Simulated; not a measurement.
# BaSi3 (AuCu3 type): exact exchange against the cheap answer (a further series), part 3 of 3

How far do hybrid functionals move BaSi3 (AuCu3 type) from its cheap description, and at what price? The cell was built by placing the elements on the sites of a structure type; the runs don't test whether it is the stable form.

DFT at several levels, plane waves, PAW. The steps go on from the part before.

### Step 4. revPBE0

input.yaml

```yaml
crystal:
  lattice:
    - [4.4879836367, 0.0, 0.0]
    - [0.0, 4.4879836367, 0.0]
    - [0.0, 0.0, 4.4879836367]
  atoms:
    - { symbol: Ba, position: [0.0, 0.0, 0.0] }
    - { symbol: Si, position: [0.0, 0.5, 0.5] }
    - { symbol: Si, position: [0.5, 0.5, 0.0] }
    - { symbol: Si, position: [0.5, 0.0, 0.5] }
basis:
  ecutwfc: 420
  ecutrho_ratio: 4
kpoints:
  mp_grid: { grid: [4, 4, 4] }
hamiltonian:
  xc: revpbe0
scf:
  occupations: { method: gaussian, width: 0.05 }
  n_extra_bands: 11
output:
  forces: true
  stress: true
  eigenvalues: true
  populations: true
  dos: { projected: true, de: 0.02 }
```

Started as:

```bash
$ dft run input.yaml --threads 4 --pin off --max-ram 6144MiB --backend cpu --events-out ev --progress --plain --runs-dir out
```

The log of the run:

```text
Warning: output.stress: scf.convergence.dr2_threshold = 1e-7 eV (the SCF's general default) is looser than the 4e-10 eV advised for a printed stress (1e-10 eV for each atom of the cell: 4). What an SCF threshold leaves in a stress goes as its square root, and in the free energy as the threshold itself, and one threshold admits the most on a small cell: of the crystals measured, under no hybrid functional and no lock of the moments, on runs that ended without the residual-converged pass, on stresses that held no estimate of that error, the worst erred by over 100 MPa in a component at 1e-7 eV an atom and by under 5 at 1e-10. Set scf.convergence.dr2_threshold to 4e-10 eV or tighter. The threshold is an SCF's pass mark: one that does not reach it within its budget of iterations ends unconverged, or closes short of it on a stop that the run arms, and scf.convergence.dr2_threshold's page says what that costs each kind of run
Warning: output.stress: scf.exx.energy_threshold = 1e-6 eV is looser than the 4e-8 eV advised for a stress under a hybrid functional (1e-8 eV for each atom of the cell: 4). Every SCF of the exchange loop can meet its threshold on dr2 while the loop round them stops early: no threshold on dr2 bounds what that leaves in the stress. Set scf.exx.energy_threshold to 4e-8 eV or tighter. The threshold is the loop's pass mark: a loop that does not reach it within its budget of cycles ends unconverged, and scf.exx.energy_threshold's page has the law
Warning: RAYON_NUM_THREADS=4 ignored (pool sized by the plan → 4); use --threads N
scf.n_extra_bands = 11 over 11 filled bands (N_el = 22.0): the run solves 22 bands
Engine: dft, aarch64-unknown-linux-gnu
Pseudopotentials: kind: paw
Pseudopotential: Ba, paw, valence charge 10, recommended cutoff 420 eV (normal), Ba.paw
Pseudopotential: Si, paw, valence charge 4, recommended cutoff 420 eV (normal), Si.paw
Functional definition: revPBE0
  parameter a = 0.25
  parameter kappa = 1.245
  parameter beta = 0.06672455060314922
  exchange = (1 - a)*pbe_x(kappa = kappa, mu = beta*pi^2/3) + a*exact_x
  correlation = pbe_c(beta = beta)
Crystal: 4 atoms, lattice volume = 90.397 Å³
Basis set: ecut = 420 eV, 1791 PW (Γ), exchange–correlation on 60×60×60 points (8 copies of the dense FFT grid, shifted against one another)
Bands: 22, of which v1, the nominal top of the filled ones, is band 11 counted from 1 (10 counted from 0)
Symmetry: 48 space group operations
Space group: Pm-3m (ITA 221), of the structure as read, at distance tolerance 4.5e-5 Å
k-points: 10 of 64
Non-local potential: Ba, projectors of the file, l = 0: 3, l = 1: 2, l = 2: 2, l = 3: 2
Non-local potential: Si, projectors of the file, l = 0: 2, l = 1: 2, l = 2: 2
PAW form: soft (Blöchl's): semilocal exchange-correlation on the pseudo side does not see the compensation charge
PAW frozen core: Ba, regenerated for the run's functional, and the local potential with it (the file was generated under x = pbe(κ = 0.804, μ = 0.2195149727645171), c = pbe(β = 0.06672455060314922))
PAW frozen core: Si, regenerated for the run's functional, and the local potential with it (the file was generated under x = pbe(κ = 0.804, μ = 0.2195149727645171), c = pbe(β = 0.06672455060314922))
PAW one-centre angular grid: Ba, 194 points (default); XC on 64 Gauss nodes
PAW one-centre angular grid: Si, 110 points (default); XC on 64 Gauss nodes
Initial density: superposition of atomic densities (neutral atoms: chi_scale 0, normalization atom), corrected by the library's trained network
Initial wavefunctions: pseudopotential atomic-orbital guess
Functional: x = revpbe(κ = 1.245, μ = 0.2195149727645171), c = pbe(β = 0.06672455060314922), warm-up for x = 0.75 revpbe(κ = 1.245, μ = 0.2195149727645171) + 0.25 exact, c = pbe(β = 0.06672455060314922)
SCF iter   1: F=—  HF=-7868.858308 eV  |F-HF|=—  |Δ(HF+E_count)|=         —  Δρ=2.63e-3  dr2=8.87e-3  ethr=1.77e-3  ⟨swp⟩=12.0  Hψ=1311  notcnv=0
preconditioner: auto → none  [insulator: Δε(μ)=0.290 eV  Ē_g=10.788 eV  σ=0.050 eV  W_gap=0.92  n_scr=18 (ndim 8)  ℏωp=17.5 eV  f_vac=0.000  D(μ)=1.63/eV (n_scr^D=6)]
SCF iter   2: F=—  HF=-7868.856187 eV  |F-HF|=—  |Δ(HF+E_count)|=   2.12e-3  Δρ=1.02e-3  dr2=1.06e-3  ethr=4.03e-5  ⟨swp⟩=5.4  Hψ=594  notcnv=0  defer=4
iter 3 solved again at ethr=3.64e-8 eV; its pass at ethr=4.81e-6 eV (dr2=8.00e-6 eV) is discarded
SCF iter   3: F=—  HF=-7868.856208 eV  |F-HF|=—  |Δ(HF+E_count)|=   2.09e-5  Δρ=1.27e-4  dr2=7.55e-6  ethr=3.64e-8  ⟨swp⟩=5.2  Hψ=959  notcnv=0  defer=2
SCF iter   4: F=—  HF=-7868.856223 eV  |F-HF|=—  |Δ(HF+E_count)|=   1.45e-5  Δρ=4.26e-5  dr2=6.26e-7  ethr=3.43e-8  ⟨swp⟩=3.2  Hψ=372  notcnv=0  defer=2
SCF iter   5: F=—  HF=-7868.856225 eV  |F-HF|=—  |Δ(HF+E_count)|=   2.50e-6  Δρ=8.55e-6  dr2=3.64e-8  ethr=2.84e-9  ⟨swp⟩=4.2  Hψ=489  notcnv=0  defer=2
SCF iter   6: F=—  HF=-7868.856225 eV  |F-HF|=—  |Δ(HF+E_count)|=   6.24e-8  Δρ=1.09e-6  dr2=1.43e-9  ethr=1.66e-10  ⟨swp⟩=3.5  Hψ=440  notcnv=0  defer=2
SCF iter   7: F=-7868.856225 eV  HF=-7868.856225 eV  |F-HF|=2.27e-11  |Δ(HF+E_count)|=  1.90e-10  Δρ=1.78e-7  dr2=3.81e-11  ethr=6.52e-12  ⟨swp⟩=4.0  Hψ=443  notcnv=0  defer=2
SCF 1 converged in 7 iterations: F = -7868.856225 eV  dr2 = 3.81e-11
Initial density: handed on by an earlier stage of this run
Initial wavefunctions: those handed on with the density
Functional: x = 0.75 revpbe(κ = 1.245, μ = 0.2195149727645171) + 0.25 exact, c = pbe(β = 0.06672455060314922)
Frozen-core exchange: fock
iter 1 solved again at ethr=3.16e-5 eV; its pass at ethr=1.00e-1 eV (dr2=6.95e-3 eV) is discarded
SCF iter   1: F=—  HF=-7870.590477 eV  |F-HF|=—  |Δ(HF+E_count)|=         —  Δρ=2.63e-3  dr2=8.99e-3  ethr=3.16e-5  ⟨swp⟩=7.5  Hψ=1375  notcnv=0
preconditioner: auto → none  [insulator: Δε(μ)=0.771 eV  Ē_g=12.888 eV  σ=0.050 eV  W_gap=0.92  n_scr=18 (ndim 8)  ℏωp=17.5 eV  f_vac=0.000  D(μ)=1.63/eV (n_scr^D=6)]
[... 2 lines left out ...]
SCF iter   4: F=—  HF=-7870.589838 eV  |F-HF|=—  |Δ(HF+E_count)|=   3.95e-3  Δρ=2.75e-4  dr2=9.64e-5  ethr=5.36e-8  ⟨swp⟩=5.4  Hψ=844  notcnv=0
SCF iter   5: F=—  HF=-7870.589800 eV  |F-HF|=—  |Δ(HF+E_count)|=   3.82e-5  Δρ=5.94e-5  dr2=1.21e-5  ethr=5.36e-8  ⟨swp⟩=4.0  Hψ=434  notcnv=0
SCF iter   6: F=—  HF=-7870.589799 eV  |F-HF|=—  |Δ(HF+E_count)|=   8.31e-7  Δρ=2.42e-5  dr2=9.63e-6  ethr=1.22e-8  ⟨swp⟩=2.8  Hψ=375  notcnv=0  defer=5
SCF iter   7: F=-7870.589869 eV  HF=-7870.589870 eV  |F-HF|=4.62e-7  |Δ(HF+E_count)|=   7.04e-5  Δρ=3.24e-5  dr2=1.26e-6  ethr=1.25e-9  ⟨swp⟩=5.7  Hψ=850  notcnv=0  defer=6
SCF 2 stopped early in 7 iterations: F = -7870.589869 eV  dr2 = 1.26e-6
hybrid outer 1: dexx = +4.585e-3 eV, tail = 9.31e-6 eV
Frozen-core exchange: fock
SCF iter   1: F=—  HF=-7870.589861 eV  |F-HF|=—  |Δ(HF+E_count)|=         —  Δρ=1.77e-5  dr2=4.03e-6  ethr=2.12e-7  ⟨swp⟩=6.5  Hψ=616  notcnv=0
preconditioner: auto → none  [insulator: Δε(μ)=0.771 eV  Ē_g=12.892 eV  σ=0.050 eV  W_gap=0.92  n_scr=18 (ndim 8)  ℏωp=17.5 eV  f_vac=0.000  D(μ)=1.63/eV (n_scr^D=6)]
SCF iter   2: F=—  HF=-7870.589861 eV  |F-HF|=—  |Δ(HF+E_count)|=   8.31e-8  Δρ=6.32e-6  dr2=3.71e-6  ethr=1.75e-9  ⟨swp⟩=3.6  Hψ=415  notcnv=0
SCF iter   3: F=—  HF=-7870.589925 eV  |F-HF|=—  |Δ(HF+E_count)|=   6.35e-5  Δρ=7.53e-6  dr2=1.62e-7  ethr=9.04e-11  ⟨swp⟩=5.2  Hψ=697  notcnv=0  defer=1
SCF iter   4: F=—  HF=-7870.589925 eV  |F-HF|=—  |Δ(HF+E_count)|=   5.66e-8  Δρ=2.52e-6  dr2=2.29e-8  ethr=9.04e-11  ⟨swp⟩=4.0  Hψ=437  notcnv=0  defer=1
SCF iter   5: F=—  HF=-7870.589925 eV  |F-HF|=—  |Δ(HF+E_count)|=  6.54e-10  Δρ=7.26e-7  dr2=2.09e-8  ethr=1.09e-11  ⟨swp⟩=4.0  Hψ=529  notcnv=0  defer=1
SCF iter   6: F=-7870.589925 eV  HF=-7870.589925 eV  |F-HF|=1.31e-9  |Δ(HF+E_count)|=   1.87e-7  Δρ=1.16e-6  dr2=2.42e-9  ethr=2.08e-12  ⟨swp⟩=5.1  Hψ=631  notcnv=0  defer=5
SCF 3 converged in 6 iterations: F = -7870.589925 eV  dr2 = 2.42e-9
  Residual-converged pass: ⟨swp⟩=2.1  Hψ=277  notcnv=0  max |occ|·‖R‖ = 2.2e-6 eV (tolerance 2.4e-6 eV)  dr2=2.42e-9  dr2_onsite=3.79e-11  max |Δocc| = 1.8e-30
hybrid outer 2: dexx = +1.071e-7 eV, tail = 1.03e-8 eV, Δε = 5.26e-4 eV (about 2.39e-5 eV left of the loop's levels)
hybrid SCF converged: 2 outer / 13 inner (+7 warm-up), last move |dexx| = 1.07e-7 eV, tail = 1.03e-8 eV
Stability not checked: this state was not tested for a lower state beside it, because the functional holds exact exchange (a hybrid, or Hartree-Fock), whose exchange loop this test does not read (fock_operator; see scf.lower_state_search)
Free energy (F): -7870.589925 eV
Frozen-core exchange: fock
Harris-Foulkes:  -7870.589925 eV  (|F-HF|=1.31e-9)
Internal energy: -7870.587892 eV  (E = F + TS)
E sigma→0 (E₀):  -7870.588908 eV
Entropy (-TS):   -0.002033 eV (-0.508 meV/atom)
Fermi energy:    8.788410 eV
--- Per-component energies (eV) ---
  E_band       = -21.607036
  E_kinetic    = 282.462500
  E_local      = -282.190017  (includes V_loc(G=0)·N_el)
  E_nonlocal   = 130.344510
  E_hartree    = 95.245744
  E_xc         = -257.637849
  E_vxc        = -213.261701  (∫ρ·V_xc dr)
  E_exx        = -42.402429  (= α·E_x^exact, valence–valence)
  E_paw        = -6808.364930  (= ΣΔE_a)
  E_vpaw       = -44.649151  (= ΣTr[D̂ρ^β])
  E_aug_tail   = 0.000022  (compensation charges beyond the density's cutoff)
  E_ewald      = -987.648689
  E_core_change = -0.396754  (= ΣΔE_core)
  E_smearing   = -0.002033  (= −TS)
  E_closure    = 0.000000  (closes the sum)
  Σ components = -7870.589925   (vs F -7870.589925, Δ=0.00e0)
--- Forces (eV/Å), atoms counted from 1 ---
  atom   1  Ba    -0.00000000     0.00000000    -0.00000000
  atom   2  Si    -0.00000000     0.00000000     0.00000000
  atom   3  Si    -0.00000000    -0.00000000     0.00000000
  atom   4  Si    -0.00000000     0.00000000     0.00000000
  max |Σ_I F_I| component: 2.87e-30 eV/Å
--- Stress (GPa, compression-positive) ---
       -1.752370       0.000000       0.000000
        0.000000      -1.752370       0.000000
        0.000000       0.000000      -1.752370
  P = ⅓ Tr σ = -1.7524 GPa (-17.524 kbar)
--- Band table (eV; the first three rows and the last of 10) ---
  k-point 0: bands = ["-20.6354", "-5.1362", "-5.1362", "-5.1362", "-3.1898", "2.2203", "2.2203", "5.9268", "5.9268", "5.9268", "10.4692", "10.4692", "10.4692", "12.0965", "12.0965", "12.0965", "12.2857", "12.4956", "12.4956", "14.8335", "14.8335", "14.8335"]
  k-point 1: bands = ["-20.6203", "-5.7457", "-5.0875", "-5.0875", "-2.2641", "1.2655", "2.5781", "5.7147", "5.7147", "6.9946", "7.7896", "9.3375", "9.3375", "12.4248", "12.6175", "13.3261", "13.4830", "13.4830", "14.7276", "14.7907", "14.7907", "15.4400"]
  k-point 2: bands = ["-20.6055", "-6.1651", "-5.0382", "-5.0382", "-0.6916", "-0.4851", "3.0640", "5.4010", "5.4010", "6.3431", "9.1334", "9.1334", "9.8997", "10.2133", "12.5466", "12.5466", "12.9638", "14.6126", "15.2929", "16.1245", "17.6618", "18.4057"]
  k-point 9: bands = ["-20.5541", "-5.5397", "-5.5397", "-5.5397", "0.0474", "0.0474", "0.0474", "2.9070", "6.2775", "6.2775", "6.2775", "13.7116", "14.2211", "14.2211", "14.2211", "15.0622", "15.0622", "15.2696", "15.2696", "16.0196", "16.0196", "16.0196"]
--- Löwdin populations: 4 sites ---
  site symbol       q [e]
     0     Ba      8.2301
     1     Si      4.4067
     2     Si      4.4067
     3     Si      4.4067
  spilling = 0.024988 (of n_electrons = 22.000000)
```

It took 23 s on 4 threads of Arm Neoverse N1, shared host; peak memory 1.2 GiB.

This gives: volume 22.599 Å³/atom, pressure -1.75 GPa, a metal on this mesh.

States per cell in windows of 1 eV (zero at the Fermi level), total and by projection:

```csv
from,to,total,Si 3p,Si 3s
-7,-6,0.56,0.05,0.48
-6,-5,0.02,0.02,0.01
-5,-4,0.54,0.45,0.04
-4,-3,1.95,1.64,0.12
-3,-2,3.26,2.74,0.17
-2,-1,1.35,1.06,0.13
-1,0,0.89,0.74,0.05
0,1,1.78,1.38,0.18
1,2,1.74,1.33,0.18
2,3,1.65,1.21,0.14
3,4,2.24,1.46,0.11
4,5,2.66,1.23,0.04
```

Below -7 eV the file holds 4.9 more states, down to its end at -10 eV.

### Step 5. All levels side by side

The summary covers parts 1 to 3.

| level | exact exchange | gap on the mesh (eV) | change of gap (eV) | pressure (GPa) | wall time | CPU time |
| --- | --- | --- | --- | --- | --- | --- |
| PBE (earlier series) | 0.00 | metal | 0 | -1.1 | 1.2 s | 3 s |
| HSE06 form (fraction 0.3) | 0.30 | metal | 0 | -2.4 | 23 s | 71 s |
| PBE0 form (fraction 0.5) | 0.50 | metal | 0 | -3.7 | 27 s | 84 s |
| revPBE0 | 0.25 | metal | 0 | -1.8 | 23 s | 73 s |

Changes count from PBE. Times are on 4 threads of Arm Neoverse N1, shared host; the hybrid runs also made densities of states.

Every hybrid shown leaves the cell metallic on this mesh. The pressure spans -3.7 to -1.1 GPa, negative where a level wants a smaller cell on this coarse mesh, whose own error is in all of them. «metal» means no gap on the mesh; bands that overlap can still move apart without opening one. The median run with exact exchange took 24 times the CPU time of the cheap one. Gaps are over this coarse mesh alone, and total energies of different levels can't be compared. The program warned that the SCF threshold is loose for the stress of this hybrid run. For a metal under a hybrid functional this mesh is coarse.
